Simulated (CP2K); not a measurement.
# GFN2-xTB run of C2H5GeN (SMILES C1=[N][GeH2][CH2]1), part 2 of 2

CP2K 2026.2. The steps go on from the part before.

## Step 3: The distorted shape, same level

Contents of molecule.inp:

```
&GLOBAL
  PROJECT_NAME molecule
  RUN_TYPE ENERGY
  PRINT_LEVEL MEDIUM
&END GLOBAL

&FORCE_EVAL
  METHOD Quickstep
  &DFT
    CHARGE 0
    MULTIPLICITY 1
    &QS
      METHOD XTB
      EPS_DEFAULT 1.0E-10
      &XTB
        GFN_TYPE TBLITE
        &TBLITE
          METHOD GFN2
        &END TBLITE
        CHECK_ATOMIC_CHARGES F
      &END XTB
    &END QS
    &POISSON
      PERIODIC NONE
      POISSON_SOLVER ANALYTIC
    &END POISSON
    &SCF
      SCF_GUESS ATOMIC
      EPS_SCF 1.0E-07
      MAX_SCF 150
      ADDED_MOS 8
      &DIAGONALIZATION
        ALGORITHM STANDARD
      &END DIAGONALIZATION
      &MIXING
        METHOD DIRECT_P_MIXING
        ALPHA 0.4
      &END MIXING
      &SMEAR ON
        METHOD FERMI_DIRAC
        ELECTRONIC_TEMPERATURE [K] 300
      &END SMEAR
    &END SCF
    &PRINT
      &MOMENTS
        PERIODIC F
        REFERENCE COM
        MAX_MOMENT 1
      &END MOMENTS
      &MO ON
        ENERGIES T
        OCCUPATION_NUMBERS T
        NDIGITS 6
        &EACH
          QS_SCF 0
        &END EACH
        ADD_LAST NUMERIC
      &END MO
      &HIRSHFELD OFF
      &END HIRSHFELD
    &END PRINT
  &END DFT
  &SUBSYS
    &CELL
      ABC [angstrom] 11.5 11.4 12
      PERIODIC NONE
    &END CELL
    &COORD
      C      5.535450     4.777959     5.245340
      N      6.758150     5.145159     5.178940
      Ge     6.626150     5.888259     6.933440
      C      4.836850     5.130559     6.538940
      H      4.802233     3.983241     4.002860
      H      6.778750     7.416759     7.004540
      H      7.498250     5.200659     7.997140
      H      4.001750     5.825059     6.427440
      H      4.506650     4.269959     7.124140
    &END COORD
  &END SUBSYS
&END FORCE_EVAL
```

Run with:

```
$ OMP_NUM_THREADS=1 cp2k.psmp molecule.inp > molecule.out
```

Output:

```text
CP2K| version string:                                       CP2K version 2026.2
 CP2K| Input file name                                              molecule.inp

 GLOBAL| Basis set file name                                           BASIS_SET
 GLOBAL| Potential file name                                           POTENTIAL
 GLOBAL| Coordinate file name                                      __STD_INPUT__
 GLOBAL| Method name                                                        CP2K
 GLOBAL| Project name                                                   molecule
 GLOBAL| Run type                                                         ENERGY
 GLOBAL| FFT library                                                       FFTW3
 GLOBAL| Diagonalization library                                       ScaLAPACK
 GLOBAL| Global print level                                               MEDIUM
 GLOBAL| Total number of message passing processes                             1
 GLOBAL| Number of threads for this process                                    1
 GLOBAL| CPU model name                                                  UNKNOWN

 CELL| Volume [angstrom^3]:                                          1573.200000
 CELL| Vector a [angstrom]:      11.500     0.000     0.000   |a| =    11.500000
 CELL| Vector b [angstrom]:       0.000    11.400     0.000   |b| =    11.400000
 CELL| Vector c [angstrom]:       0.000     0.000    12.000   |c| =    12.000000
 CELL| Angle (b,c), alpha [degree]:                                    90.000000
 CELL| Angle (a,c), beta  [degree]:                                    90.000000
 CELL| Angle (a,b), gamma [degree]:                                    90.000000
 CELL| Numerically orthorhombic:                                             YES
 CELL| Periodicity                                                          NONE

 GENERATE|  Preliminary Number of Bonds generated:                             0
 GENERATE|  Achieved consistency in connectivity generation.

                  #####   #####        #     #   #     #       #
                 #     # #     #      #    ##### #     #   # #####  ####
                 #     # #           #       #   ###   #       #   #    #
                 #     #  #####     #        #   #  #  #   #   #   ######
                 #   # #       #   #         #   #   # #   #   #   #
                 #    #  #     #  #          #   #  #  # # #   #    #   #
                  #### #  #####  #           #   ###   ##  #   #     ###

                                   GFN2-xTB
                                 Version 0.0

 xTB| Parameter file                                             xTB1_parameters
 xTB| Basis expansion STO-NG                                                   6
 xTB| Basis expansion STO-NG for Hydrogen                                      4
 xTB| Repulsive pair potential accuracy                               0.1000E-09
 xTB| Repulsive enhancement factor                                      0.000000
 xTB| Halogen interaction potential                                            T
 xTB| Halogen interaction potential cutoff radius                         20.000
 xTB| Nonbonded interactions                                                   F
 xTB| vdW potential type:                                              DFTD3(BJ)
 xTB| D3 Dispersion: Parameter                                         dftd3.dat
 xTB| Huckel constants ks kp kd                        1.850     2.250     2.000
 xTB| Huckel constants ksp k2sh                                  2.080     2.850
 xTB| Mataga-Nishimoto exponent                                            2.000
 xTB| Repulsion potential exponent                                         1.500
 xTB| Coordination number scaling kcn(s) kcn(p) kc     0.006    -0.003    -0.005
 xTB| Electronegativity scaling                                           -0.007
 xTB| Halogen potential scaling kxr kx2                          1.300     0.440
 xTB| SCC mixer:                                                       AUTO
 xTB| tblite accuracy:                                                 1.000E+00
 xTB| tblite SCC mixer damping:                                            0.400
 xTB| tblite SCC mixer iterations:                                           250
 xTB| tblite SCC mixer memory:                                               250
 xTB| tblite SCC mixer solver:                                         GVD
 xTB| tblite SCC mixer omega0:                                         1.000E-02
 xTB| tblite SCC mixer min weight:                                     1.000E+00
 xTB| tblite SCC mixer max weight:                                     1.000E+05
 xTB| tblite SCC mixer weight factor:                                  1.000E-02

 ATOMIC KIND INFORMATION

  1. Atomic kind: C                                     Number of atoms:       2

     Orbital Basis Set                                                 C _STO-4G

       Number of orbital shell sets:                                           2
       Number of orbital shells:                                               2
       Number of primitive Cartesian functions:                                8
       Number of Cartesian basis functions:                                    4
       Number of spherical basis functions:                                    4
       Norm type:                                                              3

     AE Potential information for                                         Carbon
       Gaussian exponent of the core charge distribution:               3.373250
       Electronic configuration (s p d ...):                       2   2   0   0

[... 102 lines left out ...]
 POISSON| Solver                                                        ANALYTIC
 POISSON| Periodicity                                                       NONE

 Extrapolation method: initial_guess

 Number of electrons:                                                         22
 Number of occupied orbitals:                                                 11
 Number of molecular orbitals:                                                26

 Number of orbital functions:                                                 26
 Number of independent orbital functions:                                     26

 SCF WAVEFUNCTION OPTIMIZATION

  Step     Update method      Time    Convergence         Total energy    Change
  ------------------------------------------------------------------------------
     1 TBLite/Diag 0.40E+00    0.0     1.18956493        -9.4724875090 -9.47E+00
     2 TBLite/Diag 0.40E+00    0.0     1.54660886        -9.7651942320 -2.93E-01
     3 TBLite/Diag 0.40E+00    0.0     1.15991703       -11.4782800046 -1.71E+00
     4 TBLite/Diag 0.40E+00    0.0     0.17630264       -11.5261382815 -4.79E-02
     5 TBLite/Diag 0.40E+00    0.0     0.01540115       -11.5296620052 -3.52E-03
     6 TBLite/Diag 0.40E+00    0.0     0.01399301       -11.5264553611  3.21E-03
     7 TBLite/Diag 0.40E+00    0.0     0.04759925       -11.5351480340 -8.69E-03
     8 TBLite/Diag 0.40E+00    0.0     0.02828369       -11.5373725945 -2.22E-03
     9 TBLite/Diag 0.40E+00    0.0     0.03443540       -11.5385222129 -1.15E-03
    10 TBLite/Diag 0.40E+00    0.0     0.00402113       -11.5385637839 -4.16E-05
    11 TBLite/Diag 0.40E+00    0.0     0.00094627       -11.5385661062 -2.32E-06
    12 TBLite/Diag 0.40E+00    0.0     0.00053678       -11.5385665033 -3.97E-07
    13 TBLite/Diag 0.40E+00    0.0     0.00004768       -11.5385665004  2.91E-09
    14 TBLite/Diag 0.40E+00    0.0     0.00003703       -11.5385665039 -3.48E-09
    15 TBLite/Diag 0.40E+00    0.0     0.00001438       -11.5385665042 -3.57E-10
    16 TBLite/Diag 0.40E+00    0.0     0.00000098       -11.5385665042 -1.41E-12
    17 TBLite/Diag 0.40E+00    0.0     0.00000008       -11.5385665042 -1.42E-14

  *** SCF run converged in    17 steps ***

  Core Hamiltonian energy:                                    -11.66396461236389
  Repulsive potential energy:                                   0.10752290807408
  Electrostatic energy:                                         0.02304045566329
  Self-consistent dispersion energy:                           -0.00516772859817
  Non-self consistent dispersion energy:                        0.00000247300659
  Correction for halogen bonding:                               0.00000000000000
  Electronic entropic energy:                                  -0.00000000000000
  Fermi energy:                                                -0.28550097172271

  Total energy:                                               -11.53856650421811
  Total energy (extrapolated to T->0):                        -11.53856650421811

 MULLIKEN POPULATION ANALYSIS

  # Atom   Element   Kind        Atomic population                    Net charge
       1     C          1                 3.887119                      0.112881
       4     C          1                 4.105485                     -0.105485
       2     N          2                 5.262814                     -0.262814
[... 5 lines of this table left out ...]
       9     H          4                 0.947654                      0.052346
 # Total charge                          22.000000                     -0.000000

 TB_DIPOLE| Dipole type                                             non-periodic
 TB_DIPOLE| Ref. Point [Bohr]      11.89562312      10.54558945      12.25768183
 TB_DIPOLE| Moment [a.u.]          -0.14647956       0.38730300       0.97060591
 TB_DIPOLE| Moment [Debye]         -0.37231387       0.98442593       2.46703392
 TB_DIPOLE| Derivative [a.u.]       0.00000000       0.00000000       0.00000000

 MO| EIGENVALUES AND OCCUPATION NUMBERS
 MO|
 MO|  Index      Eigenvalue [a.u.]        Eigenvalue [eV]             Occupation
 MO|      1              -0.670738             -18.251711               2.000000
 MO|      2              -0.612810             -16.675417               2.000000
 MO|      3              -0.602059             -16.382849               2.000000
[... 22 lines of this table left out ...]
 MO|     26               1.047484              28.503492               0.000000
 MO| Sum:                                                              22.000000
 MO| E(Fermi):           -0.285501 a.u.         -7.768877 eV
 MO| Band gap:            0.124597 a.u.          3.390458 eV

 ENERGY| Total FORCE_EVAL ( QS ) energy [hartree]            -11.538566504218108

 MEMORY| Estimated peak process memory [MiB]                                 139

 -------------------------------------------------------------------------------
 ----                             MULTIGRID INFO                            ----
 -------------------------------------------------------------------------------
 total grid count     :           930              cutoff [a.u.]            1.00

 -------------------------------------------------------------------------------
 -                                                                             -
 -                                T I M I N G                                  -
 -                                                                             -
 -------------------------------------------------------------------------------
 SUBROUTINE                       CALLS  ASD         SELF TIME        TOTAL TIME
                                MAXIMUM       AVERAGE  MAXIMUM  AVERAGE  MAXIMUM
 CP2K                                 1  1.0    0.002    0.002    0.031    0.031
 qs_energies                          1  2.0    0.000    0.000    0.025    0.025
 scf_env_do_scf                       1  3.0    0.000    0.000    0.022    0.022
 scf_env_do_scf_inner_loop           17  4.0    0.002    0.002    0.022    0.022
 qs_scf_new_mos                      17  5.0    0.000    0.000    0.015    0.015
 calculate_dm_sparse                 18  6.0    0.000    0.000    0.008    0.008
 cp_dbcsr_plus_fm_fm_t               18  7.0    0.000    0.000    0.008    0.008
 dbcsr_multiply_generic              18  8.0    0.000    0.000    0.006    0.006
 qs_ks_update_qs_env                 17  5.0    0.000    0.000    0.004    0.004
 rebuild_ks_matrix                   17  6.0    0.000    0.000    0.004    0.004
 build_tblite_ks_matrix              17  7.0    0.003    0.003    0.004    0.004
 copy_dbcsr_to_fm                    35  6.4    0.000    0.000    0.003    0.003
 make_m2s                            36  9.0    0.000    0.000    0.003    0.003
 dbcsr_complete_redistribute         71  8.2    0.002    0.002    0.003    0.003
 qs_diis_b_step                      16  6.0    0.000    0.000    0.003    0.003
 -------------------------------------------------------------------------------

 -------------------------------------------------------------------------------
```

Wall time 0.22 s (1 thread of Arm Neoverse V2, shared host).

## Step 4: Outcome

This closing draws on all 2 parts.

Level: GFN2-xTB.

| quantity | value |
| --- | --- |
| first shape: total energy | -11.60389 Eh |
| first shape: dipole moment (from atomic charges alone) | 1.74 D |
| first shape: HOMO energy | -10.13 eV |
| first shape: LUMO energy | -6.83 eV |
| first shape: HOMO–LUMO gap | 3.30 eV |
| first shape: dispersion energy | -12.20 kJ/mol |
| distorted shape: total energy | -11.53857 Eh |
| distorted shape: dipole moment (from atomic charges alone) | 2.68 D |
| distorted shape: HOMO energy | -10.26 eV |
| distorted shape: LUMO energy | -6.87 eV |
| distorted shape: HOMO–LUMO gap | 3.39 eV |
| distorted shape: dispersion energy | -13.56 kJ/mol |
| energy change with the C1–H5 bond stretched from 1.098 to 1.647 Å | 1.778 eV |

In words: One bond (distorted shape) is far stretched, which a spin-restricted single reference describes badly. With the C1–H5 bond stretched from 1.098 to 1.647 Å the energy rises by 1.78 eV (172 kJ/mol). The first shape isn't relaxed at this level, so the change isn't measured from a minimum. A restricted reference can't describe the breaking bond well at this length. The dipole (first shape) comes from point charges on the atoms alone, without atomic dipoles, so it is partial. The dipole (distorted shape) comes from point charges on the atoms alone, without atomic dipoles, so it is partial.
